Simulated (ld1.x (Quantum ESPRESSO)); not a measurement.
# Tellurium: generating and testing a PAW potential, part 2 of 2

Do these settings give a usable potential? It is generated, then checked for transferability, scattering, ghosts and hardness.

ld1.x (Quantum ESPRESSO) 7.5; LDA (PW92), scalar-relativistic. The steps go on from the part before.

### 3 Transferability test

Te.test.in

```
 &input
   title='Te', zed=52., rel=1, dft='PW', iswitch=2,
   config='[Kr] 4d10 5s2 5p4'
 /
 &test
   file_pseudo='Te.UPF', nconf=10,
   configts(1)='4s2 4p6 4d10 5s2 5p4',
   configts(2)='4s2 4p6 4d10 5s2 5p3',
   configts(3)='4s2 4p6 4d10 5s2 5p2',
   configts(4)='4s2 4p6 4d10 5s2 5p1',
   configts(5)='4s2 4p6 4d10 5s2 5p3.5',
   configts(6)='4s2 4p6 4d10 5s1 5p4',
   configts(7)='4s2 4p6 4d9 5s2 5p4',
   configts(8)='4s2 4p6 4d10 5s2 5p0',
   configts(9)='4s2 4p6 4d10 5s2 5p4', lsdts(9)=1,
   configts(10)='4s2 4p6 4d10 5s2 5p3', lsdts(10)=1
 /
```

Started as:

```console
$ ld1.x < Te.test.in > Te.test.out
```

Te.test.out, the pseudopotential blocks:

```text
     ---------------------- Testing the pseudopotential ----------------------

     Te
     scalar relativistic calculation

     atomic number is 52.00   valence charge is 24.00
     dft =SLA  PW   NOGX NOGC   lsd =0 sic =0 latt =0  beta=0.20 tr2=1.0E-14
     mesh =1245 r(mesh) =  99.36066 xmin = -7.00 dx = 0.01250

     n l     nl             e AE (Ry)        e PS (Ry)    De AE-PS (Ry)
     1 0     4S   1( 2.00)      -12.05343      -12.05318       -0.00025
     2 1     4P   1( 6.00)       -8.39332       -8.39308       -0.00023
     3 2     4D   1(10.00)       -3.06494       -3.06478       -0.00016
     2 0     5S   1( 2.00)       -1.12876       -1.12871       -0.00006
     3 1     5P   1( 4.00)       -0.44916       -0.44914       -0.00002

     eps = 5.4E-15  iter =  9

     Etot =  -13577.696645 Ry,   -6788.848323 Ha, -184733.973871 eV
     Etotps =  -824.743687 Ry,    -412.371843 Ha,  -11221.209510 eV

     Ekin =     694.410710 Ry,     347.205355 Ha,    9447.939026 eV
     Encl =   -1620.432050 Ry,    -810.216025 Ha,  -22047.101198 eV
     Ehrt =     440.957175 Ry,     220.478587 Ha,    5999.528000 eV
     Ecxc =    -339.679522 Ry,    -169.839761 Ha,   -4621.575337 eV
     (Ecc =    -104.689282 Ry,     -52.344641 Ha,   -1424.370243 eV)

     ---------------------- End of pseudopotential test ----------------------

     ---------------------- Testing the pseudopotential ----------------------

     Te
     [...]
     n l     nl             e AE (Ry)        e PS (Ry)    De AE-PS (Ry)
     1 0     4S   1( 2.00)      -12.72131      -12.72073       -0.00058
     2 1     4P   1( 6.00)       -9.06076       -9.06005       -0.00072
     3 2     4D   1(10.00)       -3.73006       -3.72960       -0.00045
     2 0     5S   1( 2.00)       -1.74434       -1.74416       -0.00018
     3 1     5P   1( 3.00)       -1.02096       -1.02084       -0.00012

     eps = 3.1E-15  iter = 12

     Etot =  -13576.968285 Ry,   -6788.484143 Ha, -184724.064028 eV
     Etotps =  -824.015219 Ry,    -412.007609 Ha,  -11211.298198 eV
     dEtot_ae =       0.728360 Ry
     dEtot_ps =       0.728468 Ry,   Delta E=      -0.000108 Ry

     [...]
     ---------------------- End of pseudopotential test ----------------------

     ---------------------- Testing the pseudopotential ----------------------

     Te
     [...]
     n l     nl             e AE (Ry)        e PS (Ry)    De AE-PS (Ry)
     1 0     4S   1( 2.00)      -13.48657      -13.48567       -0.00090
     2 1     4P   1( 6.00)       -9.82506       -9.82375       -0.00132
     3 2     4D   1(10.00)       -4.48991       -4.48915       -0.00076
     2 0     5S   1( 2.00)       -2.43060       -2.43024       -0.00036
     3 1     5P   1( 2.00)       -1.66013       -1.65984       -0.00029

     eps = 8.7E-15  iter = 14

     Etot =  -13575.632948 Ry,   -6787.816474 Ha, -184705.895845 eV
     Etotps =  -822.679759 Ry,    -411.339880 Ha,  -11193.128344 eV
     dEtot_ae =       2.063697 Ry
     dEtot_ps =       2.063928 Ry,   Delta E=      -0.000231 Ry

     [...]
     ---------------------- End of pseudopotential test ----------------------

     ---------------------- Testing the pseudopotential ----------------------

     Te
     [...]
     n l     nl             e AE (Ry)        e PS (Ry)    De AE-PS (Ry)
     1 0     4S   1( 2.00)      -14.33149      -14.33052       -0.00097
     2 1     4P   1( 6.00)      -10.66842      -10.66656       -0.00185
     3 2     4D   1(10.00)       -5.32643       -5.32555       -0.00088
     2 0     5S   1( 2.00)       -3.17060       -3.17009       -0.00050
     3 1     5P   1( 1.00)       -2.35084       -2.35038       -0.00046

     eps = 8.1E-15  iter = 13

     Etot =  -13573.631776 Ry,   -6786.815888 Ha, -184678.668514 eV
     Etotps =  -820.678469 Ry,    -410.339235 Ha,  -11165.899406 eV
     dEtot_ae =       4.064869 Ry
     dEtot_ps =       4.065218 Ry,   Delta E=      -0.000349 Ry

     [...]
     ---------------------- End of pseudopotential test ----------------------

     ---------------------- Testing the pseudopotential ----------------------

     Te
     [...]
     n l     nl             e AE (Ry)        e PS (Ry)    De AE-PS (Ry)
     1 0     4S   1( 2.00)      -12.37362      -12.37321       -0.00041
     2 1     4P   1( 6.00)       -8.71334       -8.71289       -0.00045
     3 2     4D   1(10.00)       -3.38405       -3.38375       -0.00030
     2 0     5S   1( 2.00)       -1.42623       -1.42612       -0.00011
     3 1     5P   1( 3.50)       -0.72531       -0.72524       -0.00006

     eps = 9.7E-15  iter = 10

     Etot =  -13577.403996 Ry,   -6788.701998 Ha, -184729.992182 eV
     Etotps =  -824.450983 Ry,    -412.225492 Ha,  -11217.227070 eV
     dEtot_ae =       0.292649 Ry
     dEtot_ps =       0.292704 Ry,   Delta E=      -0.000055 Ry

     [...]
     ---------------------- End of pseudopotential test ----------------------

     ---------------------- Testing the pseudopotential ----------------------

     Te
     [...]
     n l     nl             e AE (Ry)        e PS (Ry)    De AE-PS (Ry)
     1 0     4S   1( 2.00)      -12.82559      -12.82382       -0.00177
     2 1     4P   1( 6.00)       -9.16419       -9.16267       -0.00151
     3 2     4D   1(10.00)       -3.82948       -3.82816       -0.00132
     2 0     5S   1( 1.00)       -1.80225       -1.80187       -0.00038
     3 1     5P   1( 4.00)       -1.06548       -1.06531       -0.00016

     eps = 1.0E-15  iter = 14

     Etot =  -13576.238194 Ry,   -6788.119097 Ha, -184714.130630 eV
     Etotps =  -823.285194 Ry,    -411.642597 Ha,  -11201.365703 eV
     dEtot_ae =       1.458451 Ry
     dEtot_ps =       1.458493 Ry,   Delta E=      -0.000042 Ry

     [...]
     ---------------------- End of pseudopotential test ----------------------

     ---------------------- Testing the pseudopotential ----------------------

     Te
     [...]
     n l     nl             e AE (Ry)        e PS (Ry)    De AE-PS (Ry)
     1 0     4S   1( 2.00)      -13.28713      -13.27966       -0.00747  !
     2 1     4P   1( 6.00)       -9.60302       -9.59692       -0.00610  !
     3 2     4D   1( 9.00)       -4.21234       -4.20640       -0.00595  !
     2 0     5S   1( 2.00)       -1.90367       -1.90198       -0.00169
     3 1     5P   1( 4.00)       -1.12625       -1.12583       -0.00042

     eps = 1.3E-15  iter = 13

     Etot =  -13574.071894 Ry,   -6787.035947 Ha, -184684.656618 eV
     Etotps =  -821.120416 Ry,    -410.560208 Ha,  -11171.912394 eV
     dEtot_ae =       3.624751 Ry
     dEtot_ps =       3.623271 Ry,   Delta E=       0.001480 Ry

     [...]
     ---------------------- End of pseudopotential test ----------------------

     ---------------------- Testing the pseudopotential ----------------------

     Te
     [...]
     n l     nl             e AE (Ry)        e PS (Ry)    De AE-PS (Ry)
     1 0     4S   1( 2.00)      -15.24530      -15.24489       -0.00041
     2 1     4P   1( 6.00)      -11.57994      -11.57795       -0.00199
     3 2     4D   1(10.00)       -6.22852       -6.22806       -0.00046
     2 0     5S   1( 2.00)       -3.95217       -3.95174       -0.00043
     3 1     5P   1( 0.00)       -3.08034       -3.07985       -0.00049

     eps = 7.3E-15  iter = 17

     Etot =  -13570.919545 Ry,   -6785.459772 Ha, -184641.766720 eV
     Etotps =  -817.966078 Ry,    -408.983039 Ha,  -11128.995444 eV
     dEtot_ae =       6.777101 Ry
     dEtot_ps =       6.777609 Ry,   Delta E=      -0.000508 Ry

     [...]
     ---------------------- End of pseudopotential test ----------------------

     ---------------------- Testing the pseudopotential ----------------------

     Te
     [...]
     n l     nl             e AE (Ry)        e PS (Ry)    De AE-PS (Ry)
     1 0     4S   1( 1.00)      -12.05130      -12.05109       -0.00021
     2 1     4P   1( 3.00)       -8.39174       -8.39156       -0.00017
     3 2     4D   1( 5.00)       -3.06677       -3.06664       -0.00013
     2 0     5S   1( 1.00)       -1.16028       -1.16025       -0.00004
     3 1     5P   1( 3.00)       -0.48059       -0.48058       -0.00001
     1 0     4S   2( 1.00)      -12.04316      -12.04300       -0.00016
     2 1     4P   2( 3.00)       -8.38256       -8.38238       -0.00018
     3 2     4D   2( 5.00)       -3.05075       -3.05067       -0.00008
     2 0     5S   2( 1.00)       -1.08291       -1.08285       -0.00006
     3 1     5P   2( 1.00)       -0.40448       -0.40445       -0.00003

     eps = 7.2E-15  iter = 12

     Etot =  -13577.734432 Ry,   -6788.867216 Ha, -184734.487990 eV
     Etotps =  -824.781497 Ry,    -412.390749 Ha,  -11221.723948 eV
     dEtot_ae =      -0.037787 Ry
     dEtot_ps =      -0.037810 Ry,   Delta E=       0.000023 Ry

     [...]
     ---------------------- End of pseudopotential test ----------------------

     ---------------------- Testing the pseudopotential ----------------------

     Te
     [...]
     n l     nl             e AE (Ry)        e PS (Ry)    De AE-PS (Ry)
     1 0     4S   1( 1.00)      -12.71521      -12.71485       -0.00036
     2 1     4P   1( 3.00)       -9.05567       -9.05520       -0.00047
     3 2     4D   1( 5.00)       -3.73089       -3.73060       -0.00028
     2 0     5S   1( 1.00)       -1.79460       -1.79448       -0.00012
     3 1     5P   1( 3.00)       -1.07238       -1.07230       -0.00008
     1 0     4S   2( 1.00)      -12.70114      -12.70082       -0.00032
     2 1     4P   2( 3.00)       -9.03975       -9.03922       -0.00053
     3 2     4D   2( 5.00)       -3.70297       -3.70274       -0.00023
     2 0     5S   2( 1.00)       -1.65829       -1.65817       -0.00012
     3 1     5P   2( 0.00)       -0.93335       -0.93327       -0.00008

     eps = 8.7E-15  iter = 10

     Etot =  -13577.070532 Ry,   -6788.535266 Ha, -184725.455170 eV
     Etotps =  -824.117498 Ry,    -412.058749 Ha,  -11212.689780 eV
     dEtot_ae =       0.626113 Ry
     dEtot_ps =       0.626189 Ry,   Delta E=      -0.000076 Ry

     [...]
     ---------------------- End of pseudopotential test ----------------------
```

Energies count from the reference configuration 4s2 4p6 4d10 5s2 5p4; the error is all-electron less pseudo. Spin-polarised rows fill open shells by Hund's rule and count from the unpolarised reference.

```tsv
valence configuration	charge	ΔE all-electron (eV)	error AE − PS (meV)
4s2 4p6 4d10 5s2 5p3	+1	9.910	-1.5
4s2 4p6 4d10 5s2 5p2	+2	28.078	-3.1
4s2 4p6 4d10 5s2 5p1	+3	55.305	-4.7
4s2 4p6 4d10 5s2 5p3.5	+0.5	3.982	-0.7
4s2 4p6 4d10 5s1 5p4	+1	19.843	-0.6
4s2 4p6 4d9 5s2 5p4	+1	49.317	+20
4s2 4p6 4d10 5s2 5p0	+4	92.207	-6.9
4s2 4p6 4d10 5s2 5p4 (spin-polarised)	0	-0.514	+0.3
4s2 4p6 4d10 5s2 5p3 (spin-polarised)	+1	8.519	-1.0
```

### 4 Logarithmic derivatives

Taken from the files of the generation run. The phase is arctan(r·u′/u) with u = r·R, unwrapped, with energies in Ry. A pole is an energy at which the radial function vanishes at the test radius. The pseudo phase is shifted by a multiple of π to meet the all-electron one at the reference energy. Levels narrower than the energy grid can be missing from the poles. Left out: s, where the overlap operator is not positive , so their phases aren't trusted. The last column is the largest difference on the grid between −1 and +1 Ry.

| channel | radius (bohr) | reference (Ry) | poles AE | poles PS | window around the reference with phases within 0.05 rad (Ry) | largest difference near zero (rad) |
| --- | --- | --- | --- | --- | --- | --- |
| p | 1.74 | -0.45 | -8.20 | -8.20 | the whole range | 0.011 |
| d | 1.74 | -3.06 | -2.48 | -2.48 | below 3.7 | 0.002 |

Phases (rad) along the scan:

```tsv
E (Ry)	p AE	p PS	d AE	d PS
-14.00	1.397	1.397	1.411	1.411
-13.04	1.388	1.387	1.404	1.404
-12.08	1.376	1.375	1.397	1.397
-11.12	1.359	1.358	1.388	1.388
-10.16	1.331	1.329	1.377	1.377
-9.20	1.243	1.241	1.365	1.365
-8.24	-1.543	-1.543	1.349	1.349
-7.28	-1.737	-1.738	1.328	1.328
-6.32	-1.783	-1.784	1.297	1.297
-5.36	-1.818	-1.820	1.244	1.243
-4.40	-1.857	-1.858	1.108	1.107
-3.44	-1.906	-1.907	-0.201	-0.201
-2.48	-1.977	-1.978	-1.571	-1.571
-1.52	-2.093	-2.093	-1.724	-1.724
-0.56	-2.315	-2.315	-1.805	-1.805
0.40	-2.818	-2.822	-1.882	-1.883
1.36	-3.651	-3.671	-1.984	-1.987
2.32	-4.173	-4.198	-2.155	-2.165
3.28	-4.404	-4.430	-2.521	-2.551
4.24	-4.523	-4.552	-3.304	-3.370
```

### 5 Plane-wave convergence, by spherical Bessel functions

This step uses the generator's waves and projectors in a separate script. Basis: spherical Bessel functions vanishing at 20 bohr, q² up to the cutoff; potential fixed at the reference.

No cutoffs are read. The overlap operator is not positive in s (lowest eigenvalue -0.011), so the test is not defined there. The ghost test is not conclusive.

### 6 What came out

What follows sums up all 2 parts.

```
                                                quantity                             value
                                                 cutoffs                    not determined
                                            bound ghosts                    not determined
         largest test error (AE − PS), unpolarised tests  +20 meV, for 4s2 4p6 4d9 5s2 5p4
largest phase difference near zero energy, channels read                         0.011 rad
         lowest eigenvalue of the overlap (Bessel basis)                        -0.011 (s)
               density cutoff estimated by the generator                            500 Ry
```

What this shows: The overlap operator is not positive definite in s, so a plane-wave run would break down once the basis is large enough. The worst unpolarised test, 4s2 4p6 4d9 5s2 5p4, is off by 20 meV on 49.3 eV; by total energies transferability rates as good. No cutoffs are read. Ghosts could not be judged. Near zero energy the phases of the channels with partial waves that could be evaluated agree within 0.011 rad.

Time and hardware: the run behind this took 2.1 s on one thread of Arm Neoverse V2. The machine was shared, so the time is rough.
